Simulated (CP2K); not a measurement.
# B3LYP/6-31G(d) (spherical functions) run of BSiH4OF (SMILES FBO[SiH3])

Aim: the vertical singlet–triplet gap of BSiH4OF at B3LYP/6-31G* (spherical functions), from 2 runs. 

The calculation is run with CP2K 2026.2.

7 further runs of the same task are left out: 4 that didn't finish, 3 set aside as unsound or not needed. Runs told in other sessions of the task aren't counted.

## Step 1: Starting point

The species is BSiH4OF (8 atoms), meant as a singlet with charge 0. As SMILES, `FBO[SiH3]`. The coordinates come from a PBE0-D4/def2-TZVP relaxation. This is one conformer, not always the lowest.

Bond lengths: F1–B2 1.324 Å, B2–O3 1.342 Å, O3–Si4 1.655 Å, B2–H5 1.198 Å, Si4–H6 1.481 Å, Si4–H7 1.485 Å, Si4–H8 1.481 Å. Angles: F1–B2–O3 118.3°, B2–O3–Si4 134.0°, F1–B2–H5 118.6°, O3–B2–H5 123.1°, O3–Si4–H6 108.0°, O3–Si4–H7 110.1°, O3–Si4–H8 108.0°, H6–Si4–H7 110.3°, H6–Si4–H8 110.2°, H7–Si4–H8 110.3°.

## Step 2: A single-point energy at B3LYP/6-31G(d) (spherical functions)

The input, molecule.inp:

```
&GLOBAL
   PROJECT_NAME molecule
   RUN_TYPE ENERGY
   PRINT_LEVEL MEDIUM
&END GLOBAL
&FORCE_EVAL
   METHOD QUICKSTEP
   &DFT
      BASIS_SET_FILE_NAME ./6_31gs.basis
      POTENTIAL_FILE_NAME POTENTIAL
      CHARGE 0
      MULTIPLICITY 1
      ! Quickstep
      &QS
         METHOD GAPW
         EPS_DEFAULT 1.0E-10
      &END QS
      ! real-space grids
      &MGRID
         CUTOFF 280
         REL_CUTOFF 50
         NGRIDS 4
      &END MGRID
      ! cluster boundary conditions
      &POISSON
         PERIODIC NONE
         POISSON_SOLVER MULTIPOLE
      &END POISSON
      &SCF
         SCF_GUESS ATOMIC
         EPS_SCF 1.0E-06
         MAX_SCF 40
         &OT ON
            MINIMIZER CG
            PRECONDITIONER FULL_ALL
         &END OT
         &OUTER_SCF
            EPS_SCF 1.0E-06
            MAX_SCF 5
         &END OUTER_SCF
      &END SCF
      &XC
         &XC_FUNCTIONAL
            &HYB_GGA_XC_B3LYP
            &END HYB_GGA_XC_B3LYP
         &END XC_FUNCTIONAL
         ! exact exchange
         &HF
            FRACTION 0.2
            &SCREENING
               EPS_SCHWARZ 1.0E-10
               SCREEN_ON_INITIAL_P F
            &END SCREENING
            &INTERACTION_POTENTIAL
               POTENTIAL_TYPE COULOMB
            &END INTERACTION_POTENTIAL
            &MEMORY
               MAX_MEMORY 1050
            &END MEMORY
         &END HF
      &END XC
      ! extra output
      &PRINT
         &MOMENTS
            PERIODIC F
            REFERENCE COM
            MAX_MOMENT 1
         &END MOMENTS
         &MO_CUBES
            NLUMO 1
            NHOMO -1
            WRITE_CUBE F
         &END MO_CUBES
         &LOWDIN ON
         &END LOWDIN
         &HIRSHFELD OFF
         &END HIRSHFELD
      &END PRINT
   &END DFT
   ! atoms, cell and kinds
   &SUBSYS
      ! vacuum box
      &CELL
         ABC [angstrom] 10 10.2 10.9
         PERIODIC NONE
      &END CELL
      &COORD
         F     -1.599400    -1.699200     1.426100
         B     -0.685400    -0.787600     1.133000
         O     -0.487500    -0.477100    -0.157600
         Si     0.521000     0.572800    -0.945400
         H     -0.075300    -0.278500     2.029800
         H     -0.317100     1.531000    -1.702400
         H      1.370700     1.295700     0.034600
         H      1.365000    -0.214300    -1.873700
      &END COORD
      &TOPOLOGY
         &CENTER_COORDINATES
         &END CENTER_COORDINATES
      &END TOPOLOGY
      &KIND F
         BASIS_SET 6-31Gs
         POTENTIAL ALL
         LEBEDEV_GRID 194
         RADIAL_GRID 100
      &END KIND
      &KIND B
         BASIS_SET 6-31Gs
         POTENTIAL ALL
         LEBEDEV_GRID 194
         RADIAL_GRID 100
      &END KIND
      &KIND O
         BASIS_SET 6-31Gs
         POTENTIAL ALL
         LEBEDEV_GRID 194
         RADIAL_GRID 100
      &END KIND
      &KIND Si
         BASIS_SET 6-31Gs
         POTENTIAL ALL
         LEBEDEV_GRID 194
         RADIAL_GRID 100
      &END KIND
      &KIND H
         BASIS_SET 6-31Gs
         POTENTIAL ALL
         LEBEDEV_GRID 194
         RADIAL_GRID 100
      &END KIND
   &END SUBSYS
&END FORCE_EVAL
```

Started as:

```bash
OMP_NUM_THREADS=1 cp2k.psmp molecule.inp > molecule.out
```

The log of the run, shortened:

```text
CP2K| version string:                                       CP2K version 2026.2
[...]
 GLOBAL| Method name                                                        CP2K
[...]
 GLOBAL| Run type                                                         ENERGY
[...]
 DFT| Spin restricted Kohn-Sham (RKS) calculation                            RKS
 DFT| Multiplicity                                                             1
[...]
 DFT| Charge                                                                   0
[...]
 FUNCTIONAL| HYB_GGA_XC_B3LYP:
[...]
 QS| Method:                                                                GAPW
[...]
 QS| Density cutoff [a.u.]:                                                140.0
[...]
 QS| Relative density cutoff [a.u.]:                                        25.0
[...]
                             - Atoms:                                          8
[...]
                             - Spherical basis functions:                     68
[...]
 Number of electrons:                                                         40
[...]
     1 OT CG       0.15E+00    5.7     0.28501326      -480.5665973576 -4.81E+02
[...]
    29 OT CG       0.23E+00    1.6     0.00000098      -491.9493697592 -2.75E-10
  *** SCF run converged in    29 steps ***
[...]
  Overlap energy of the core charge distribution:               0.00001565303500
  Self energy of the core charge distribution:               -325.02815080167875
  Core Hamiltonian energy:                                   -177.10425948953713
  Hartree energy:                                              84.28867860448813
  Exchange-correlation energy:                                -12.64735508540879
  Hartree-Fock Exchange energy:                                -8.81937245133150
[...]
                     Mulliken Population Analysis
 #  Atom  Element  Kind  Atomic population                           Net charge
       1     F        1          9.238902                             -0.238902
       2     B        2          4.557400                              0.442600
       3     O        3          8.458194                             -0.458194
       4     Si       4         13.430871                              0.569129
       5     H        5          1.080479                             -0.080479
       6     H        5          1.077074                             -0.077074
       7     H        5          1.080034                             -0.080034
       8     H        5          1.077046                             -0.077046
 # Total charge                             40.000000                  0.000000
[...]
  Dipole moment [Debye]
    X=  0.1194723E+01 Y=  0.1206863E+01 Z= -0.5541963E+00  Total=      1.7863412
[...]
 HOMO - LUMO gap [eV] :    9.186246
 ENERGY| Total FORCE_EVAL ( QS ) energy [hartree]           -491.949369759179717
[...]
```

Wall time 82 s (1 thread of Arm Neoverse V1, shared host); peak memory 0.67 GiB.

## Step 3: The triplet at the same level

The input, calc.inp:

```
&global
  project calc
  run_type ENERGY
  print_level MEDIUM
&end global

&force_eval
  method QS
  &dft
    basis_set_file_name ./6_31gs.basis
    potential_file_name POTENTIAL
    charge 0
    multiplicity 3
    spin_polarized T
    &qs
      method GAPW
      eps_default 1.0E-10
    &end qs
    &mgrid
      cutoff 280
      rel_cutoff 50
      ngrids 4
    &end mgrid
    &poisson
      periodic NONE
      poisson_solver MULTIPOLE
    &end poisson
    &scf
      scf_guess ATOMIC
      eps_scf 1.0E-05
      max_scf 40
      &ot ON
        minimizer CG
        preconditioner FULL_ALL
      &end ot
      &outer_scf
        eps_scf 1.0E-05
        max_scf 5
      &end outer_scf
    &end scf
    &xc
      &xc_functional
        &hyb_gga_xc_b3lyp
        &end hyb_gga_xc_b3lyp
      &end xc_functional
      &hf
        fraction 0.2
        &screening
          eps_schwarz 1.0E-10
          screen_on_initial_p F
        &end screening
        &interaction_potential
          potential_type COULOMB
        &end interaction_potential
        &memory
          max_memory 1050
        &end memory
      &end hf
    &end xc
    &print
      &moments
        periodic F
        reference COM
        max_moment 1
      &end moments
      &mo_cubes
        nlumo 2
        nhomo -1
        write_cube F
      &end mo_cubes
      &lowdin ON
      &end lowdin
      &hirshfeld OFF
      &end hirshfeld
    &end print
  &end dft
  &subsys
    &cell
      abc [angstrom] 10 10.2 10.9
      periodic NONE
    &end cell
    &coord
      F      3.514950     3.484900     6.798050
      B      4.428950     4.396500     6.504950
      O      4.626850     4.707000     5.214350
      Si     5.635350     5.756900     4.426550
      H      5.039050     4.905600     7.401750
      H      4.797250     6.715100     3.669550
      H      6.485050     6.479800     5.406550
      H      6.479350     4.969800     3.498250
    &end coord
    &kind F
      basis_set 6-31Gs
      potential ALL
      lebedev_grid 194
      radial_grid 100
    &end kind
    &kind B
      basis_set 6-31Gs
      potential ALL
      lebedev_grid 194
      radial_grid 100
    &end kind
    &kind O
      basis_set 6-31Gs
      potential ALL
      lebedev_grid 194
      radial_grid 100
    &end kind
    &kind Si
      basis_set 6-31Gs
      potential ALL
      lebedev_grid 194
      radial_grid 100
    &end kind
    &kind H
      basis_set 6-31Gs
      potential ALL
      lebedev_grid 194
      radial_grid 100
    &end kind
  &end subsys
&end force_eval
```

Started as:

```bash
OMP_NUM_THREADS=1 cp2k.psmp -i calc.inp -o calc.out
```

The log of the run, shortened:

```text
CP2K| version string:                                       CP2K version 2026.2
[...]
 GLOBAL| Method name                                                        CP2K
[...]
 GLOBAL| Run type                                                         ENERGY
[...]
 DFT| Spin unrestricted (spin-polarized) Kohn-Sham calculation               UKS
 DFT| Multiplicity                                                             3
[...]
 DFT| Charge                                                                   0
[...]
 FUNCTIONAL| HYB_GGA_XC_B3LYP:
[...]
 QS| Method:                                                                GAPW
[...]
 QS| Density cutoff [a.u.]:                                                140.0
[...]
 QS| Relative density cutoff [a.u.]:                                        25.0
[...]
                             - Atoms:                                          8
[...]
                             - Spherical basis functions:                     68
[...]
 Number of electrons:                                                         21
[...]
     1 OT CG       0.15E+00    7.0     0.16716090      -476.5847115296 -4.77E+02
[...]
    10 OT CG       0.30E+00    3.0     0.00000708      -491.6636873158 -8.61E-08
  *** SCF run converged in    10 steps ***
[...]
  Overlap energy of the core charge distribution:               0.00001565303500
  Self energy of the core charge distribution:               -325.02815080167875
  Core Hamiltonian energy:                                   -177.14191339737741
  Hartree energy:                                              84.50023714178838
  Exchange-correlation energy:                                -12.55635573070269
  Hartree-Fock Exchange energy:                                -8.78223142339274
[...]
  Dipole moment [Debye]
    X=  0.2869343E+00 Y= -0.8263117E+00 Z=  0.9997173E+00  Total=      1.3283663
[...]
 WARNING : did not converge in ot_eigensolver
 number of iterations          299  exceeded maximum
 current gradient / target gradient   1.5094983031289086E-005  /    1.0000000000000001E-005
[...]
 HOMO - LUMO gap [eV] :    1.309276
 ENERGY| Total FORCE_EVAL ( QS ) energy [hartree]           -491.663687315805475
[...]
```

Run time: 4 min. Hardware: 1 thread of Arm Neoverse V1, shared host; peak memory 0.83 GiB.

## Step 4: Outcome

Level: B3LYP/6-31G* (spherical functions).

| quantity | value |
| --- | --- |
| singlet: total energy | -491.94937 Eh |
| singlet: dipole moment | 1.79 D |
| singlet: HOMO energy | -8.97 eV |
| singlet: LUMO energy | 0.22 eV |
| singlet: HOMO–LUMO gap | 9.19 eV |
| triplet: total energy | -491.66369 Eh |
| triplet: dipole moment | 1.33 D |
| triplet: HOMO energy (highest over α and β) | -1.68 eV |
| triplet: ⟨S²⟩ | 2.005 |
| vertical energy of the triplet above the singlet | 7.774 eV |

At this shape the triplet lies 7.77 eV (179 kcal/mol) above the singlet.
